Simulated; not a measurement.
# LuSb: one cell under several functionals, part 2 of 2

Aim: hold the geometry of LuSb and change the functional (LDA, PBEsol, r²SCAN), with LAPW and PAW, to see how pressure and electronic structure move. Some runs scale the volume too.

Several functionals; a cell built from a prototype (rocksalt type), not taken from measurement. The steps go on from the part before.

## 9. PBEsol, PAW, volume × 0.96

The input, input.yaml:

```yaml
crystal:
  lattice:
    - [0.0, 3.0052257867, 3.0052257867]
    - [3.0052257867, 0.0, 3.0052257867]
    - [3.0052257867, 3.0052257867, 0.0]
  atoms:
    - { symbol: Lu, position: [0.0, 0.0, 0.0] }
    - { symbol: Sb, position: [0.5, 0.5, 0.5] }
kpoints:
  mp_grid: { grid: [9, 9, 9] }
scf:
  occupations: { method: fermi_dirac, width: 0.05 }
hamiltonian:
  xc: pbesol
  pseudopotentials: { kind: paw }
output:
  forces: true
  stress: true
  eigenvalues: true
  efg: { contact_densities: true }
```

What it wrote, shortened:

```text
Sb, Lu: output.efg is read without spin–orbit coupling, which moves field gradients at and beside such atoms by some per cent and up to a factor of two; PAW files take it under magnetization.noncollinear and magnetization.spin_orbit
[...]
Pseudopotentials: kind: paw
Pseudopotential: Lu, paw, valence charge 25, recommended cutoff 420 eV (normal)
Pseudopotential: Sb, paw, valence charge 15, recommended cutoff 420 eV (normal)
Functional definition: PBEsol
[...]
Crystal: 2 atoms, lattice volume = 54.283 Å³
Basis set: ecut = 420 eV, 1067 PW (Γ), exchange–correlation on 60×60×60 points (8 copies of the dense FFT grid, shifted against one another)
Bands: 24, of which v1, the nominal top of the filled ones, is band 20 counted from 1 (19 counted from 0)
Symmetry: 48 space group operations
Space group: Fm-3m (ITA 225), of the structure as read, at distance tolerance 3.8e-5 Å
k-points: 35 of 729
[...]
Free energy (F): -21021.623951 eV
[...]
E sigma→0 (E₀):  -21021.621800 eV
Entropy (-TS):   -0.004300 eV (-2.150 meV/atom)
Fermi energy:    12.781006 eV
[...]
--- Forces (eV/Å), atoms counted from 1 ---
  atom   1  Lu    -0.00000000     0.00000000    -0.00000000
  atom   2  Sb     0.00000000     0.00000000    -0.00000000
[...]
--- Stress (GPa, compression-positive) ---
       -0.483114       0.000000      -0.000000
        0.000000      -0.483114      -0.000000
       -0.000000       0.000000      -0.483114
  P = ⅓ Tr σ = -0.4831 GPa (-4.831 kbar)
--- PAW observables at the nuclei: V_zz in 10²¹ V/m², potentials from the cell's mean, atoms counted from 1 ---
  atom   1  Lu V_zz =    +0.000000   η = 0.0000   by run symmetry: forbidden
            electrostatic potential = -13868.883701 V   contact ρ = 6956000.844732 e/Å³
  atom   2  Sb V_zz =    -0.000000   η = 0.0000   by run symmetry: forbidden
            electrostatic potential = -8413.165717 V   contact ρ = 1348120.585056 e/Å³
--- Band table (eV; the first three rows and the last of 35) ---
[... band rows left out ...]
[...]
```

Run time: 8.6 s. Hardware: 1 thread, shared host.

This run gives: pressure -0.48 GPa; no gap.

## 10. r²SCAN, LAPW

The input, input.yaml:

```yaml
crystal:
  lattice:
    - [0.0, 3.0463983795, 3.0463983795]
    - [3.0463983795, 0.0, 3.0463983795]
    - [3.0463983795, 3.0463983795, 0.0]
  atoms:
    - { symbol: Lu, position: [0.0, 0.0, 0.0] }
    - { symbol: Sb, position: [0.5, 0.5, 0.5] }
kpoints:
  mp_grid: { grid: [9, 9, 9] }
  band_path:
    path:
      - [0.0, 0.0, 0.0]
      - [0.5, 0.0, 0.5]
      - [0.625, 0.25, 0.625]
      - [0.375, 0.375, 0.75]
      - [0.0, 0.0, 0.0]
      - [0.5, 0.5, 0.5]
      - [0.5, 0.25, 0.75]
      - [0.5, 0.0, 0.5]
    npoints: 5
scf:
  occupations: { method: fermi_dirac, width: 0.05 }
hamiltonian:
  xc: r2scan
  pseudopotentials: { kind: all_electron, lapw: { basis_error: 0.0005 } }
output:
  forces: true
  stress: true
  eigenvalues: true
```

What it wrote, shortened:

```text
LAPW: plane waves up to 7.886 Å⁻¹, error target 5.0e-4 eV per atom; small_component_spin mean_spin; Sb in spheres of 1.481 Å, 23 of its electrons in bands, Dirac shells []; Lu in spheres of 1.565 Å, 35 of its electrons in bands, Dirac shells []
[...]
Pseudopotentials: kind: all_electron
Pseudopotential: Lu, LAPW, valence charge 35, Koelling and Harmon's equation, gaussian nucleus
Pseudopotential: Sb, LAPW, valence charge 23, Koelling and Harmon's equation, gaussian nucleus
Functional definition: r2SCAN
[...]
Crystal: 2 atoms, lattice volume = 56.544 Å³
Basis set: ecut = 236.96744082819015 eV, 459 PW (Γ), exchange–correlation at level 3
Bands: 35, of which v1, the nominal top of the filled ones, is band 29 counted from 1 (28 counted from 0)
Symmetry: 48 space group operations
Space group: Fm-3m (ITA 225), of the structure as read, at distance tolerance 3.8e-5 Å
k-points: 35 of 729
[...]
the basis was enlarged: its passes take 4.9 MiB over the memory plan, 1 of 1 planned eigensolver slots
[...]
SCF iter   8: F=-572680.311158 eV  HF=-572680.311158 eV  |F-HF|=4.31e-9  |Δ(HF+E_count)|=   3.86e-7  Δρ=1.21e-6  dr2=6.50e-10  dr2_τ=1.64e-10  ethr=8.44e-11  ⟨swp⟩=3.0  Hψ=3860  notcnv=0
[...]
NSCF: frozen V_eff on 36 k-points
SCF converged after 8 iterations
Free energy (F): -572680.311158 eV
[...]
E sigma→0 (E₀):  -572680.309880 eV
Entropy (-TS):   -0.002556 eV (-1.278 meV/atom)
Fermi energy:    14.333601 eV
[...]
--- Forces (eV/Å), atoms counted from 1 ---
  atom   1  Lu     0.00000000    -0.00000000     0.00000000
  atom   2  Sb     0.00000000    -0.00000000     0.00000000
[...]
--- Stress (GPa, compression-positive) ---
       -0.543271       0.000000       0.000000
        0.000000      -0.543271       0.000000
        0.000000       0.000000      -0.543271
  P = ⅓ Tr σ = -0.5433 GPa (-5.433 kbar)
--- Band table (eV; the first three rows and the last of 35) ---
[...]
```

Run time: 43 s. Hardware: 1 thread, shared host.

Result: pressure -0.54 GPa; no gap.

## 11. r²SCAN, PAW

input.yaml, as its differences from that of step 10:

```diff
@@ -25,3 +25,3 @@
   xc: r2scan
-  pseudopotentials: { kind: all_electron, lapw: { basis_error: 0.0005 } }
+  pseudopotentials: { kind: paw }
 output:
@@ -30 +30,2 @@
   eigenvalues: true
+  efg: { contact_densities: true }
```

What it wrote, shortened:

```text
Sb, Lu: output.efg is read without spin–orbit coupling, which moves field gradients at and beside such atoms by some per cent and up to a factor of two; PAW files take it under magnetization.noncollinear and magnetization.spin_orbit
[...]
Pseudopotentials: kind: paw
Pseudopotential: Lu, paw, valence charge 25, recommended cutoff 500 eV (meta_gga)
Pseudopotential: Sb, paw, valence charge 15, recommended cutoff 500 eV (meta_gga)
Functional definition: r2SCAN
[...]
Crystal: 2 atoms, lattice volume = 56.544 Å³
Basis set: ecut = 500 eV, 1459 PW (Γ), exchange–correlation on 128×128×128 points (64 copies of the dense FFT grid, shifted against one another)
Bands: 24, of which v1, the nominal top of the filled ones, is band 20 counted from 1 (19 counted from 0)
Symmetry: 48 space group operations
Space group: Fm-3m (ITA 225), of the structure as read, at distance tolerance 3.8e-5 Å
[...]
Free energy (F): -21245.269185 eV
[...]
E sigma→0 (E₀):  -21245.267906 eV
Entropy (-TS):   -0.002558 eV (-1.279 meV/atom)
Fermi energy:    12.270574 eV
[...]
--- Forces (eV/Å), atoms counted from 1 ---
  atom   1  Lu    -0.00000000     0.00000000    -0.00000000
  atom   2  Sb     0.00000000    -0.00000000     0.00000000
[...]
--- Stress (GPa, compression-positive) ---
       -0.536905       0.000000      -0.000000
        0.000000      -0.536905      -0.000000
        0.000000       0.000000      -0.536905
  P = ⅓ Tr σ = -0.5369 GPa (-5.369 kbar)
--- PAW observables at the nuclei: V_zz in 10²¹ V/m², potentials from the cell's mean, atoms counted from 1 ---
  atom   1  Lu V_zz =    +0.000000   η = 0.0000   by run symmetry: forbidden
            electrostatic potential = -13868.952241 V   contact ρ = 6961530.184270 e/Å³
  atom   2  Sb V_zz =    +0.000000   η = 0.0000   by run symmetry: forbidden
            electrostatic potential = -8413.035167 V   contact ρ = 1349198.922971 e/Å³
--- Band table (eV; the first three rows and the last of 35) ---
[... band rows left out ...]
[...]
```

Run time: 24 s. Hardware: 1 thread, shared host.

In short: pressure -0.54 GPa; no gap.

## 12. r²SCAN, LAPW, volume × 1.04

The input, input.yaml:

```yaml
crystal:
  lattice:
    - [0.0, 3.0864871659, 3.0864871659]
    - [3.0864871659, 0.0, 3.0864871659]
    - [3.0864871659, 3.0864871659, 0.0]
  atoms:
    - { symbol: Lu, position: [0.0, 0.0, 0.0] }
    - { symbol: Sb, position: [0.5, 0.5, 0.5] }
kpoints:
  mp_grid: { grid: [9, 9, 9] }
scf:
  occupations: { method: fermi_dirac, width: 0.05 }
hamiltonian:
  xc: r2scan
  pseudopotentials: { kind: all_electron, lapw: { basis_error: 0.0005 } }
output:
  forces: true
  stress: true
  eigenvalues: true
```

What it wrote, shortened:

```text
LAPW: plane waves up to 7.754 Å⁻¹, error target 5.0e-4 eV per atom; small_component_spin mean_spin; Sb in spheres of 1.500 Å, 23 of its electrons in bands, Dirac shells []; Lu in spheres of 1.586 Å, 35 of its electrons in bands, Dirac shells []
[...]
Pseudopotentials: kind: all_electron
Pseudopotential: Lu, LAPW, valence charge 35, Koelling and Harmon's equation, gaussian nucleus
Pseudopotential: Sb, LAPW, valence charge 23, Koelling and Harmon's equation, gaussian nucleus
Functional definition: r2SCAN
[...]
Crystal: 2 atoms, lattice volume = 58.806 Å³
Basis set: ecut = 229.09151513132772 eV, 459 PW (Γ), exchange–correlation at level 3
Bands: 35, of which v1, the nominal top of the filled ones, is band 29 counted from 1 (28 counted from 0)
Symmetry: 48 space group operations
Space group: Fm-3m (ITA 225), of the structure as read, at distance tolerance 3.9e-5 Å
k-points: 35 of 729
[...]
the basis was enlarged: its passes take 5.0 MiB over the memory plan, 1 of 1 planned eigensolver slots
[...]
SCF iter   8: F=-572680.286462 eV  HF=-572680.286462 eV  |F-HF|=3.73e-9  |Δ(HF+E_count)|=   3.93e-7  Δρ=1.17e-6  dr2=6.62e-10  dr2_τ=2.69e-10  ethr=8.98e-11  ⟨swp⟩=3.0  Hψ=3884  notcnv=0
[...]
SCF converged after 8 iterations
Free energy (F): -572680.286462 eV
[...]
E sigma→0 (E₀):  -572680.285485 eV
Entropy (-TS):   -0.001954 eV (-0.977 meV/atom)
Fermi energy:    13.680019 eV
[...]
--- Forces (eV/Å), atoms counted from 1 ---
  atom   1  Lu     0.00000000     0.00000000     0.00000000
  atom   2  Sb     0.00000000    -0.00000000    -0.00000000
[...]
--- Stress (GPa, compression-positive) ---
       -2.879964       0.000000       0.000000
        0.000000      -2.879964       0.000000
        0.000000       0.000000      -2.879964
  P = ⅓ Tr σ = -2.8800 GPa (-28.800 kbar)
--- Band table (eV; the first three rows and the last of 35) ---
[...]
```

Wall time 34 s (1 thread, shared host).

This run gives: pressure -2.88 GPa; no gap.

## 13. r²SCAN, PAW, volume × 1.04

input.yaml, as its differences from that of step 12:

```diff
@@ -14,3 +14,3 @@
   xc: r2scan
-  pseudopotentials: { kind: all_electron, lapw: { basis_error: 0.0005 } }
+  pseudopotentials: { kind: paw }
 output:
@@ -19 +19,2 @@
   eigenvalues: true
+  efg: { contact_densities: true }
```

What it wrote, shortened:

```text
Sb, Lu: output.efg is read without spin–orbit coupling, which moves field gradients at and beside such atoms by some per cent and up to a factor of two; PAW files take it under magnetization.noncollinear and magnetization.spin_orbit
[...]
Pseudopotentials: kind: paw
Pseudopotential: Lu, paw, valence charge 25, recommended cutoff 500 eV (meta_gga)
Pseudopotential: Sb, paw, valence charge 15, recommended cutoff 500 eV (meta_gga)
Functional definition: r2SCAN
[...]
Crystal: 2 atoms, lattice volume = 58.806 Å³
Basis set: ecut = 500 eV, 1459 PW (Γ), exchange–correlation on 128×128×128 points (64 copies of the dense FFT grid, shifted against one another)
Bands: 24, of which v1, the nominal top of the filled ones, is band 20 counted from 1 (19 counted from 0)
Symmetry: 48 space group operations
Space group: Fm-3m (ITA 225), of the structure as read, at distance tolerance 3.9e-5 Å
[...]
Free energy (F): -21245.244599 eV
[...]
E sigma→0 (E₀):  -21245.243621 eV
Entropy (-TS):   -0.001955 eV (-0.978 meV/atom)
Fermi energy:    11.696539 eV
[...]
--- Forces (eV/Å), atoms counted from 1 ---
  atom   1  Lu    -0.00000000     0.00000000    -0.00000000
  atom   2  Sb     0.00000000    -0.00000000     0.00000000
[...]
--- Stress (GPa, compression-positive) ---
       -2.875120       0.000000       0.000000
       -0.000000      -2.875120       0.000000
        0.000000      -0.000000      -2.875120
  P = ⅓ Tr σ = -2.8751 GPa (-28.751 kbar)
--- PAW observables at the nuclei: V_zz in 10²¹ V/m², potentials from the cell's mean, atoms counted from 1 ---
  atom   1  Lu V_zz =    -0.000000   η = 0.0000   by run symmetry: forbidden
            electrostatic potential = -13868.164941 V   contact ρ = 6961528.256799 e/Å³
  atom   2  Sb V_zz =    -0.000000   η = 0.0000   by run symmetry: forbidden
            electrostatic potential = -8412.379613 V   contact ρ = 1349199.190118 e/Å³
--- Band table (eV; the first three rows and the last of 35) ---
[... band rows left out ...]
[...]
```

Wall time 20 s (1 thread, shared host).

In short: pressure -2.88 GPa; no gap.

## 14. Comparison

| run | pressure (GPa) | SCF cycles, all passes |
| --- | --- | --- |
| LDA, LAPW | -5.06 | 7 |
| LDA, PAW | -5.08 | 8 |
| LDA, LAPW, volume × 0.96 | -2.77 | 7 |
| LDA, PAW, volume × 0.96 | -2.78 | 8 |
| PBEsol, LAPW | -2.93 | 8 |
| PBEsol, PAW | -2.95 | 7 |
| PBEsol, LAPW, volume × 0.96 | -0.46 | 7 |
| PBEsol, PAW, volume × 0.96 | -0.48 | 7 |
| r²SCAN, LAPW | -0.54 | 8 |
| r²SCAN, PAW | -0.54 | 7 |
| r²SCAN, LAPW, volume × 1.04 | -2.88 | 8 |
| r²SCAN, PAW, volume × 1.04 | -2.88 | 7 |

## 15. Summary of results

The summary covers parts 1 to 2.

| quantity | value |
| --- | --- |
| pressure, LDA (LAPW) | -5.06 GPa |
| pressure, PBEsol (LAPW) | -2.93 GPa |
| pressure, r²SCAN (LAPW) | -0.54 GPa |
| pressure, LDA, LAPW, volume × 0.96 | -2.77 GPa |
| pressure, PBEsol, LAPW, volume × 0.96 | -0.46 GPa |
| pressure, r²SCAN, LAPW, volume × 1.04 | -2.88 GPa |

In words: At the same cell the pressure rises in the order LDA (-5.1 GPa) < PBEsol (-2.9 GPa) < r²SCAN (-0.5 GPa) (LAPW): the lower it is, the smaller the cell that the functional wants. A straight line through the two PBEsol volumes puts zero pressure near 26.93 Å³/atom. A straight line through the two r²SCAN volumes puts zero pressure near 28.01 Å³/atom. Over the pairs set side by side here (LDA, LDA, PBEsol, PBEsol, r²SCAN, r²SCAN), PAW stays within 0.02 GPa of LAPW. Spin-orbit coupling is left out, though the cell holds Lu; in elements this heavy it can shift bands and gaps by tenths of an eV.
